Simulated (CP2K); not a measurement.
# GFN2-xTB run of C2H3BCl− (SMILES C#C[BH2-]Cl)

Aim: the vertical ionisation energy of C2H3BCl− at GFN2-xTB, from 2 runs. 

The calculation is run with CP2K 2026.2.

2 further runs of the same task are left out: 2 set aside as unsound or not needed.

### 1 The system as given

C2H3BCl− has 7 atoms, charge -1, and is taken as a singlet. SMILES: `C#C[BH2-]Cl`. The shape is that of a GFN2-xTB optimisation.

Bond lengths: C1–C2 1.203 Å, C2–B3 1.559 Å, B3–Cl4 1.922 Å, C1–H5 1.057 Å, B3–H6 1.207 Å, B3–H7 1.207 Å. Angles: C1–C2–B3 179.3°, C2–B3–Cl4 107.0°, C2–C1–H5 179.7°, C2–B3–H6 112.2°, C2–B3–H7 112.2°, Cl4–B3–H6 106.0°, Cl4–B3–H7 106.0°, H6–B3–H7 113.0°.

### 2 Energy and gradient at GFN2-xTB

job.inp reads:

```
&GLOBAL
  PROJECT job
  RUN_TYPE ENERGY_FORCE
  PRINT_LEVEL MEDIUM
&END GLOBAL

&FORCE_EVAL
  METHOD QS
  &DFT
    CHARGE -1
    MULTIPLICITY 1
    &QS
      METHOD XTB
      EPS_DEFAULT 1.0E-10
      &XTB
        GFN_TYPE TBLITE
        &TBLITE
          METHOD GFN2
        &END TBLITE
        CHECK_ATOMIC_CHARGES F
      &END XTB
    &END QS
    &POISSON
      PERIODIC NONE
      POISSON_SOLVER ANALYTIC
    &END POISSON
    &SCF
      SCF_GUESS ATOMIC
      EPS_SCF 1.0E-07
      MAX_SCF 150
      ADDED_MOS 4
      &DIAGONALIZATION
        ALGORITHM STANDARD
      &END DIAGONALIZATION
      &MIXING
        METHOD DIRECT_P_MIXING
        ALPHA 0.4
      &END MIXING
      &SMEAR ON
        METHOD FERMI_DIRAC
        ELECTRONIC_TEMPERATURE [K] 300
      &END SMEAR
    &END SCF
    &PRINT
      &MOMENTS
        PERIODIC F
        REFERENCE COM
        MAX_MOMENT 1
      &END MOMENTS
      &MO ON
        ENERGIES T
        OCCUPATION_NUMBERS T
        NDIGITS 6
        &EACH
          QS_SCF 0
        &END EACH
        ADD_LAST NUMERIC
      &END MO
      &HIRSHFELD OFF
      &END HIRSHFELD
    &END PRINT
  &END DFT
  &SUBSYS
    &CELL
      ABC [angstrom] 20.4 18.5 18.4
      PERIODIC NONE
    &END CELL
    &COORD
      C     -1.651490     0.099210    -0.741420
      C     -0.543980     0.121000    -0.273160
      B      0.888620     0.132110     0.342240
      Cl     1.217580    -1.632530     1.030170
      H     -2.623760     0.074350    -1.154350
      H      0.972500     0.877720     1.287080
      H      1.740540     0.328130    -0.490560
    &END COORD
    &TOPOLOGY
      &CENTER_COORDINATES
      &END CENTER_COORDINATES
    &END TOPOLOGY
  &END SUBSYS
  &PRINT
    &FORCES ON
    &END FORCES
  &END PRINT
&END FORCE_EVAL
```

The run is started by

```bash
$ OMP_NUM_THREADS=1 cp2k.psmp job.inp > job.out
```

What it wrote:

```text
CP2K| version string:                                       CP2K version 2026.2
[...]
 GLOBAL| Method name                                                        CP2K
[...]
 GLOBAL| Run type                                                   ENERGY_FORCE
[...]
                             - Atoms:                                          7
[...]
                             - Spherical basis functions:                     24
[...]
 Number of electrons:                                                         22
[...]
  *** SCF run converged in    16 steps ***
[...]
  Fermi energy:                                                -0.00928654652976
[...]
 TB_DIPOLE| Moment [Debye]         -1.30271488      -0.15027529      -0.51360401
 TB_DIPOLE| Derivative [a.u.]       0.00000000       0.00000000       0.00000000
[...]
 ENERGY| Total FORCE_EVAL ( QS ) energy [hartree]            -11.784032435992932
 FORCES| Atomic forces [hartree/bohr]
 FORCES|   Atom     x               y               z               |f|
 FORCES|      1 -1.51159891E-04 -2.98213055E-04 -8.51335358E-05   3.45004431E-04
 FORCES|      2  4.92050313E-04  1.82677938E-04  2.37653279E-04   5.76163015E-04
 FORCES|      3 -2.18337576E-04 -4.76610383E-04 -2.18048746E-04   5.67779895E-04
 FORCES|      4 -6.67157536E-05  3.34662432E-04 -1.37137382E-04   3.67772479E-04
 FORCES|      5 -3.10778236E-05  1.36925835E-04 -8.80660351E-06   1.40684298E-04
 FORCES|      6  2.91362397E-05  1.26893282E-04  1.40275956E-04   1.91384872E-04
 FORCES|      7 -5.38955084E-05 -6.33604815E-06  7.11970320E-05   8.95203256E-05
 FORCES| Sum     2.23779328E-16 -1.34237781E-17 -1.49213324E-16
 FORCES| Total atomic force                                       2.69299093E-16
[...]
```

It took 0.47 s on 1 thread of Arm Neoverse N1, shared host; peak memory 0.14 GiB.

### 3 Doublet neutral C2H3BCl at the same level

qs.inp reads:

```
&GLOBAL
    PROJECT_NAME qs
    RUN_TYPE ENERGY_FORCE
    PRINT_LEVEL MEDIUM
&END
&FORCE_EVAL
    METHOD QUICKSTEP
    &DFT
        MULTIPLICITY 2
        UKS T
        &QS
            METHOD XTB
            EPS_DEFAULT 1.0E-10
            &XTB
                GFN_TYPE TBLITE
                &TBLITE
                    METHOD GFN2
                &END
                CHECK_ATOMIC_CHARGES F
            &END
        &END
        # cluster boundary conditions
        &POISSON
            PERIODIC NONE
            POISSON_SOLVER ANALYTIC
        &END
        &SCF
            SCF_GUESS ATOMIC
            EPS_SCF 1.0E-07
            MAX_SCF 150
            ADDED_MOS 8
            &DIAGONALIZATION
                ALGORITHM STANDARD
            &END
            &MIXING
                METHOD DIRECT_P_MIXING
                ALPHA 0.4
            &END
            &SMEAR ON
                METHOD FERMI_DIRAC
                ELECTRONIC_TEMPERATURE [K] 300
            &END
        &END
        &PRINT
            &MOMENTS
                PERIODIC F
                REFERENCE COM
                MAX_MOMENT 1
            &END
            &MO ON
                ENERGIES T
                OCCUPATION_NUMBERS T
                NDIGITS 6
                &EACH
                    QS_SCF 0
                &END
                ADD_LAST NUMERIC
            &END
            &HIRSHFELD OFF
            &END
        &END
    &END
    # atoms, cell and kinds
    &SUBSYS
        # box in angstrom
        &CELL
            ABC 20.4 18.5 18.4
            PERIODIC NONE
        &END
        &COORD
            C     -1.651490     0.099210    -0.741420
            C     -0.543980     0.121000    -0.273160
            B      0.888620     0.132110     0.342240
            Cl     1.217580    -1.632530     1.030170
            H     -2.623760     0.074350    -1.154350
            H      0.972500     0.877720     1.287080
            H      1.740540     0.328130    -0.490560
        &END
        &TOPOLOGY
            &CENTER_COORDINATES
            &END
        &END
    &END
    &PRINT
        &FORCES ON
        &END
    &END
&END
```

The run is started by

```bash
$ OMP_NUM_THREADS=1 cp2k.psmp qs.inp > qs.out
```

What it wrote:

```text
CP2K| version string:                                       CP2K version 2026.2
[...]
 GLOBAL| Method name                                                        CP2K
[...]
 GLOBAL| Run type                                                   ENERGY_FORCE
[...]
                             - Atoms:                                          7
[...]
                             - Spherical basis functions:                     24
[...]
 Number of electrons:                                                         11
[...]
  *** SCF run converged in    22 steps ***
[...]
  Fermi energy:                                                -0.39888608107182
[...]
 TB_DIPOLE| Moment [Debye]         -0.09292981       1.61467084      -0.53952684
 TB_DIPOLE| Derivative [a.u.]       0.00000000       0.00000000       0.00000000
[...]
 ENERGY| Total FORCE_EVAL ( QS ) energy [hartree]            -11.492481441997114
 FORCES| Atomic forces [hartree/bohr]
 FORCES|   Atom     x               y               z               |f|
 FORCES|      1 -1.40474616E-02 -6.52158981E-04 -5.98421397E-03   1.52829090E-02
 FORCES|      2  2.54977268E-02  2.62205909E-03  1.02842457E-02   2.76183811E-02
 FORCES|      3 -1.55161773E-02 -1.75998426E-02 -1.52374414E-03   2.35122950E-02
 FORCES|      4 -6.28216355E-04  1.50566267E-02 -4.93662379E-03   1.58577084E-02
 FORCES|      5  2.50212123E-03  2.19969017E-04  1.07713116E-03   2.73298528E-03
 FORCES|      6  4.65958958E-03 -2.28093069E-03 -7.58972488E-03   9.19338586E-03
 FORCES|      7 -2.46758230E-03  2.63427752E-03  8.67292987E-03   9.39404562E-03
 FORCES| Sum    -1.22731686E-16  4.94396191E-17  6.07153217E-17
 FORCES| Total atomic force                                       1.45580538E-16
[...]
```

Wall time 0.5 s (1 thread of Arm Neoverse N1, shared host); peak memory 0.14 GiB.

### 4 Results

Level: GFN2-xTB.

| quantity | value |
| --- | --- |
| singlet C2H3BCl−: total energy | -11.78403 Eh |
| singlet C2H3BCl−: HOMO energy | -5.23 eV |
| singlet C2H3BCl−: LUMO energy | 0.64 eV |
| singlet C2H3BCl−: HOMO–LUMO gap | 5.87 eV |
| singlet C2H3BCl−: largest force on an atom | 0.030 eV/Å |
| doublet neutral C2H3BCl: total energy | -11.49248 Eh |
| doublet neutral C2H3BCl: dipole moment (from atomic charges alone) | 1.70 D |
| doublet neutral C2H3BCl: HOMO energy (highest over α and β) | -11.00 eV |
| doublet neutral C2H3BCl: LUMO energy (lowest over α and β) | -10.71 eV |
| doublet neutral C2H3BCl: largest force on an atom | 1.420 eV/Å |
| vertical detachment energy (to the doublet neutral) | 7.934 eV |

In words: Removing an electron at fixed nuclei costs 7.93 eV (765 kJ/mol). No empirical shift is applied, and without it xTB methods put this difference several eV too high. The dipole (doublet neutral C2H3BCl) comes from point charges on the atoms alone, without atomic dipoles, so it is partial.
